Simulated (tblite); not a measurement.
# singlet C2H4NSi+ at 3 levels

We compute a comparison of 3 runs (GFN2-xTB, GFN1-xTB, IPEA1-xTB) of singlet C2H4NSi+. 

The calculation is run with tblite 0.8.0.

18 further runs of the same task are left out: 18 set aside as unsound or not needed.

## 1. The structure to begin with

The species is C2H4NSi+ (8 atoms), meant as a singlet with charge +1. SMILES of the parent species: `C[SiH]C#N`. The shape is that of a GFN2-xTB optimisation. That shape belongs to the parent species and isn't relaxed for this state.

Bond lengths: C1–Si2 1.889 Å, Si2–C3 1.826 Å, C3–N4 1.155 Å, C1–H5 1.087 Å, C1–H6 1.087 Å, C1–H7 1.089 Å, Si2–H8 1.454 Å. Angles: C1–Si2–C3 115.3°, Si2–C3–N4 173.5°, C1–Si2–H8 118.5°, C3–Si2–H8 113.6°, Si2–C1–H5 111.5°, Si2–C1–H6 110.9°, Si2–C1–H7 110.9°, H5–C1–H6 108.0°, H5–C1–H7 107.6°, H6–C1–H7 107.7°.

## 2. Energy and forces at GFN2-xTB (run 1)

File script.py:

```python
import json
import numpy as np
from tblite.interface import Calculator

symbols = ["C", "Si", "C", "N", "H", "H", "H", "H"]
numbers = np.array([6, 14, 6, 7, 1, 1, 1, 1])
positions = np.array([  # bohr
    [-1.297524, 1.785432, -0.681738],
    [0.061019, -0.742587, 1.440311],
    [2.876409, -2.328880, 0.228147],
    [4.783691, -3.208849, -0.367287],
    [0.156224, 3.084562, -1.330103],
    [-2.730862, 2.879036, 0.303698],
    [-2.177853, 0.953650, -2.345849],
    [-1.671085, -2.422364, 2.752802],
])

xtb = Calculator("GFN2-xTB", numbers, positions, charge=1, uhf=0)
xtb.set("accuracy", 0.1)
xtb.add("spin-polarization", 1.0)
sp = xtb.singlepoint()

print(f"total energy: {sp.get('energy'):.8f} Eh")
eps = np.atleast_2d(sp.get("orbital-energies")) * 27.211386
occ = np.atleast_2d(sp.get("orbital-occupations"))
filled = occ.sum(axis=0) if eps.shape[0] == 1 else occ[0]
homo = np.nonzero(filled > 0.5)[0].max()
print("  MO   occupation   energy/eV")
for i in range(max(0, homo - 4), min(eps.shape[1], homo + 5)):
    print(f"{i + 1:4d} {filled[i]:10.4f} {eps[0, i]:12.4f}")
mu = sp.get("dipole") * 2.541746
print(f"Dipole moment: {np.linalg.norm(mu):.4f} D, components " + " ".join(f"{c:.4f}" for c in mu))
q = sp.get("charges")
g = sp.get("gradient")
print("atom     charge      dE/dx        dE/dy        dE/dz   (Eh/bohr)")
for i, s in enumerate(symbols):
    print(f"{s:<2}{i + 1:<3} {q[i]:9.4f} {g[i, 0]:12.7f} {g[i, 1]:12.7f} {g[i, 2]:12.7f}")
print(f"gradient norm {np.linalg.norm(g):.6f} Eh/bohr")
out = {k: np.asarray(sp.get(k)).tolist() for k in ("energy", "gradient", "charges", "dipole", "orbital-energies", "orbital-occupations")}
out.update(symbols=symbols, positions=(positions * 0.529177210903).tolist())
json.dump(out, open("results.json", "w"))
```

Launch:

```bash
$ python script.py
```

What it wrote:

```text
------------------------------------------------------------
  cycle        total energy    energy error   density error
------------------------------------------------------------
      1     -10.11554840433  -1.0304948E+01   2.5453337E-01
      2     -10.34136816616  -2.2581976E-01   2.8200963E-01
      3     -10.43157082648  -9.0202660E-02   1.9719804E-01
      4     -10.26138001097   1.7019082E-01   1.2646726E-01
      5     -10.43585864934  -1.7447864E-01   3.1465519E-02
      6     -10.43769745355  -1.8388042E-03   7.7103310E-03
      7     -10.43759255913   1.0489442E-04   1.1892607E-02
      8     -10.43799011047  -3.9755133E-04   1.9291072E-03
      9     -10.43801798469  -2.7874221E-05   1.1111966E-03
     10     -10.43801533472   2.6499683E-06   7.2671747E-04
     11     -10.43801859368  -3.2589628E-06   4.6000938E-05
     12     -10.43801859278   8.9800523E-10   2.6976202E-05
     13     -10.43801859526  -2.4791014E-09   7.8731934E-06
     14     -10.43801859537  -1.0672174E-10   2.4129909E-06
     15     -10.43801859539  -2.3531399E-11   1.0284593E-06
------------------------------------------------------------

 total:                                   0.006 sec
total energy: -10.43801860 Eh
  MO   occupation   energy/eV
   6     1.0000     -18.9059
   7     1.0000     -18.6580
   8     1.0000     -18.5896
   9     1.0000     -17.9973
  10     1.0000     -16.8970
  11     0.0000     -14.5937
  12     0.0000     -13.0777
  13     0.0000     -12.1222
  14     0.0000     -11.1692
Dipole moment: 4.0651 D, components -2.1558 0.4855 3.4119
atom     charge      dE/dx        dE/dy        dE/dz   (Eh/bohr)
C 1     -0.2103   -0.0080031    0.0018986   -0.0120520
Si2      0.6294    0.0318114    0.0027764    0.0233205
C 3      0.0461   -0.0426123    0.0106314    0.0008959
N 4     -0.0196    0.0233592   -0.0076710   -0.0031926
H 5      0.1590   -0.0026469   -0.0044191    0.0028270
H 6      0.1520    0.0032629   -0.0032863   -0.0009196
H 7      0.1490   -0.0004505    0.0022726   -0.0000936
H 8      0.0944   -0.0047207   -0.0022027   -0.0107857
gradient norm 0.067279 Eh/bohr
```

Run time: 0.16 s. Hardware: 1 thread of Intel Xeon at 2.70GHz, shared host.

## 3. Energy and gradient at GFN1-xTB (run 2)

File molecule.xyz:

```xyz
8

C     -0.686620     0.944810    -0.360760
Si     0.032290    -0.392960     0.762180
C      1.522130    -1.232390     0.120730
N      2.531420    -1.698050    -0.194360
H      0.082670     1.632280    -0.703860
H     -1.445110     1.523520     0.160710
H     -1.152470     0.504650    -1.241370
H     -0.884300    -1.281860     1.456720
```

File script.py:

```python
# GFN1-xTB energy and gradient
import json
import numpy as np
from tblite.interface import Calculator
from tblite.interface import symbols_to_numbers

symbols = list(map(str, np.loadtxt("molecule.xyz", skiprows=2, usecols=0, dtype=str, ndmin=1)))
numbers = np.array(symbols_to_numbers(symbols))
positions = np.loadtxt("molecule.xyz", skiprows=2, usecols=(1, 2, 3), ndmin=2) / 0.5291772

xtb = Calculator("GFN1-xTB", numbers, positions, charge=1, uhf=0)
xtb.set("verbosity", 0)
xtb.set("accuracy", 0.1)
xtb.add("spin-polarization", 1.0)
res = xtb.singlepoint()

print(f"total energy: {res.get('energy') * 2625.4996:.8f} kJ/mol")
eps = np.atleast_2d(res.get("orbital-energies")) * 27.211386
occ = np.atleast_2d(res.get("orbital-occupations"))
filled = occ.sum(axis=0) if eps.shape[0] == 1 else occ[0]
homo = np.nonzero(filled > 0.5)[0].max()
print(f"HOMO {eps[0, homo]:.4f} eV")
if homo + 1 < eps.shape[1]:
    print(f"LUMO {eps[0, homo + 1]:.4f} eV, gap {eps[0, homo + 1] - eps[0, homo]:.4f} eV")
mu = res.get("dipole") * 2.541746
print(f"Dipole moment: {np.linalg.norm(mu):.4f} D, components " + " ".join(f"{c:.4f}" for c in mu))
q = res.get("charges")
g = res.get("gradient")
print("atom     charge      dE/dx        dE/dy        dE/dz   (Eh/bohr)")
for i, s in enumerate(symbols):
    print(f"{s:<2}{i + 1:<3} {q[i]:9.4f} {g[i, 0]:12.7f} {g[i, 1]:12.7f} {g[i, 2]:12.7f}")
print(f"gradient norm {np.linalg.norm(g):.6f} Eh/bohr")
out = {k: np.asarray(res.get(k)).tolist() for k in ("energy", "gradient", "charges", "dipole", "orbital-energies", "orbital-occupations")}
out.update(symbols=symbols, positions=(positions * 0.529177210903).tolist())
json.dump(out, open("results.json", "w"))
```

Launch:

```bash
$ python script.py
```

What it wrote:

```text
total energy: -28543.99530623 kJ/mol
HOMO -18.1720 eV
LUMO -14.6872 eV, gap 3.4848 eV
Dipole moment: 4.1563 D, components -1.4778 0.6612 3.8281
atom     charge      dE/dx        dE/dy        dE/dz   (Eh/bohr)
C 1     -0.1376   -0.0086049    0.0080187   -0.0155884
Si2      0.6134    0.0148067    0.0025540    0.0197806
C 3      0.1640    0.0010760   -0.0057460   -0.0098235
N 4     -0.0770   -0.0095292    0.0061760    0.0055478
H 5      0.1224   -0.0035381   -0.0059354    0.0036588
H 6      0.1224    0.0055978   -0.0051966   -0.0010993
H 7      0.1259    0.0024890    0.0018957    0.0044330
H 8      0.0664   -0.0022974   -0.0017665   -0.0069091
gradient norm 0.038666 Eh/bohr
```

It took 0.19 s on 1 thread of Intel Xeon at 2.70GHz, shared host.

## 4. Energy and gradient at IPEA1-xTB (run 3)

File geom.xyz:

```xyz
8
start geometry
C     -0.686620     0.944810    -0.360760
Si     0.032290    -0.392960     0.762180
C      1.522130    -1.232390     0.120730
N      2.531420    -1.698050    -0.194360
H      0.082670     1.632280    -0.703860
H     -1.445110     1.523520     0.160710
H     -1.152470     0.504650    -1.241370
H     -0.884300    -1.281860     1.456720
```

File calc.py:

```python
import json
import numpy as np
from tblite.interface import Calculator
from tblite.interface import symbols_to_numbers

symbols = list(map(str, np.loadtxt("geom.xyz", skiprows=2, usecols=0, dtype=str, ndmin=1)))
numbers = np.array(symbols_to_numbers(symbols))
positions = np.loadtxt("geom.xyz", skiprows=2, usecols=(1, 2, 3), ndmin=2) / 0.5291772

tb = Calculator("IPEA1-xTB", numbers, positions, charge=1, uhf=0)
tb.set("accuracy", 0.1)
tb.add("spin-polarization", 1.0)
sp = tb.singlepoint()

print(f"Energy: {sp.get('energy') * 2625.4996:.8f} kJ/mol")
eps = np.atleast_2d(sp.get("orbital-energies")) * 27.211386
occ = np.atleast_2d(sp.get("orbital-occupations"))
filled = occ.sum(axis=0) if eps.shape[0] == 1 else occ[0]
homo = np.nonzero(filled > 0.5)[0].max()
print(f"HOMO {eps[0, homo]:.4f} eV")
if homo + 1 < eps.shape[1]:
    print(f"LUMO {eps[0, homo + 1]:.4f} eV, gap {eps[0, homo + 1] - eps[0, homo]:.4f} eV")
mu = sp.get("dipole") * 2.541746
print(f"dipole: {np.linalg.norm(mu):.4f} D, components " + " ".join(f"{c:.4f}" for c in mu))
q = sp.get("charges")
g = sp.get("gradient")
print("atom     charge      dE/dx        dE/dy        dE/dz   (Eh/bohr)")
for i, s in enumerate(symbols):
    print(f"{s:<2}{i + 1:<3} {q[i]:9.4f} {g[i, 0]:12.7f} {g[i, 1]:12.7f} {g[i, 2]:12.7f}")
print(f"gradient norm {np.linalg.norm(g):.6f} Eh/bohr")
out = {k: np.asarray(sp.get(k)).tolist() for k in ("energy", "gradient", "charges", "dipole", "orbital-energies", "orbital-occupations")}
out.update(symbols=symbols, positions=(positions * 0.529177210903).tolist())
json.dump(out, open("results.json", "w"))
```

Launch:

```bash
$ python calc.py
```

What it wrote:

```text
------------------------------------------------------------
  cycle        total energy    energy error   density error
------------------------------------------------------------
      1     -11.73704669457  -1.1981055E+01   4.1781215E-01
      2     -11.65869930275   7.8347392E-02   3.1099612E-01
      3     -11.94536147429  -2.8666217E-01   2.1912660E-01
      4     -12.14303143091  -1.9766996E-01   1.0137762E-01
      5     -12.20602365870  -6.2992228E-02   1.8064387E-02
      6     -12.20661016632  -5.8650762E-04   1.1597905E-02
      7     -12.20823349399  -1.6233277E-03   2.7832257E-03
      8     -12.20827843776  -4.4943769E-05   5.6718350E-04
      9     -12.20827981147  -1.3737133E-06   3.3977940E-04
     10     -12.20828072863  -9.1715255E-07   1.3661213E-04
     11     -12.20828091103  -1.8239915E-07   1.3286526E-05
     12     -12.20828091244  -1.4166819E-09   6.3525982E-07
------------------------------------------------------------

 total:                                   0.007 sec
Energy: -32052.83665231 kJ/mol
HOMO -17.4214 eV
LUMO -13.8480 eV, gap 3.5734 eV
dipole: 4.8362 D, components -2.4425 1.3590 3.9467
atom     charge      dE/dx        dE/dy        dE/dz   (Eh/bohr)
C 1     -0.0722   -0.0131417    0.0136697   -0.0208386
Si2      0.5724    0.0248026    0.0095058    0.0185348
C 3      0.1279   -0.0133766   -0.0002924   -0.0068134
N 4     -0.0937    0.0084069   -0.0014814    0.0005903
H 5      0.1235   -0.0059596   -0.0077286    0.0050534
H 6      0.1273    0.0085184   -0.0073329   -0.0024262
H 7      0.1297    0.0035549    0.0029281    0.0068732
H 8      0.0850   -0.0128050   -0.0092684   -0.0009735
gradient norm 0.052094 Eh/bohr
```

It took 0.16 s on 1 thread of Intel Xeon at 2.70GHz, shared host.

## 5. All runs side by side

```
run      level  energy (Eh)  HOMO energy (eV)  LUMO energy (eV)  HOMO–LUMO gap (eV)  wall time
  1   GFN2-xTB   -10.438019            -16.90            -14.59                2.30     0.16 s
  2   GFN1-xTB   -10.871834            -18.17            -14.69                3.48     0.19 s
  3  IPEA1-xTB   -12.208281            -17.42            -13.85                3.57     0.16 s
```

## 6. What came out

| quantity | value |
| --- | --- |
| run 3: total energy | -12.20828 Eh |
| run 3: HOMO energy | -17.42 eV |
| run 3: LUMO energy | -13.85 eV |
| run 3: HOMO–LUMO gap | 3.57 eV |
| run 3: largest force on an atom | 1.666 eV/Å |

The HOMO–LUMO gap runs from 2.30 eV (GFN2-xTB) to 3.57 eV (IPEA1-xTB). Force-field and semi-empirical energies have zeros of their own, so their totals don't compare. All runs together took 0.51 s, the longest 0.19 s.
